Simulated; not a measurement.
## Cl2H2NNbO, SMILES [NH]=[Nb]([OH])([Cl])[Cl]: energies of removing a hydrogen

Run with the DFT code, driven from Python.

`bde.py`:
```python
"""X-H bond energies of Cl2H2NNbO without relaxation."""

import dft as az

params = {
    "basis": "def2-SVP",
    "xc": "pbe0",
    "vdw": "d4",
}


def total_energy(molecule, charge=0, unpaired=0):
    calc = (
        molecule.calculation()
        .basis(gaussian=params["basis"])
        .functional(params["xc"], dispersion=params["vdw"])
    )
    if charge:
        calc = calc.charge(charge)
    if unpaired:
        calc = calc.spin("collinear", total=unpaired)
    report = calc.run().report
    if report["published_state_doubts"]:
        print("  doubts:", report["published_state_doubts"])
    return report["free_energy_ev"]

GEOMETRY = """
N    -1.18300   -0.01450    1.20920
Nb   -0.03470   -0.01390   -0.27910
O     1.38970   -1.38200    0.05670
Cl   -1.15770   -0.59370   -2.27190
Cl    0.96590    2.14660   -0.57630
H    -2.03430    0.69060    1.18750
H     2.11520   -0.90120    0.62810
"""

def without(molecule, index):
    rest = az.Crystal.molecule()
    for i, site in enumerate(molecule.cartesian_sites):
        if i != index:
            rest = rest.atom(site.symbol, site.position_ang)
    return rest

geometry = az.Crystal.molecule()
for line in GEOMETRY.strip().splitlines():
    symbol, *xyz = line.split()
    geometry = geometry.atom(symbol, [float(v) for v in xyz])

whole = total_energy(geometry, 0)
hydrogen = total_energy(az.Crystal.molecule().atom("H", (0, 0, 0)), 0, 1)
print(f"E(molecule) = {whole:.5f} eV, E(H) = {hydrogen:.5f} eV")
for index in [5, 6]:
    radical = total_energy(without(geometry, index), 0, 1)
    print(f"H{index}: homolysis {96.485332 * (radical + hydrogen - whole):.1f} kJ/mol")
```

```console
$ python bde.py
E(molecule) = -30146.89750 eV, E(H) = -13.61361 eV
H5: homolysis 453.3 kJ/mol
H6: homolysis 450.2 kJ/mol
```

Caveats:
- These settings explore the input space; basis and method may be short of convergence.
- The geometry is a force-field or estimated start, not a minimum of this method, and the basis set is short of its limit. All parts are taken at fixed geometry, without zero-point energy.
- def2 sets replace the cores of elements past krypton by effective core potentials.
- The expectation value of S² is noticeably off S(S+1) in at least one run, so that state is spin-contaminated.
- The spin-orbit lowering of heavy atoms is left out.
- Hardware and time: 60 s on 1 thread of Arm Neoverse V1 (shared host), peak memory 0.38 GiB.
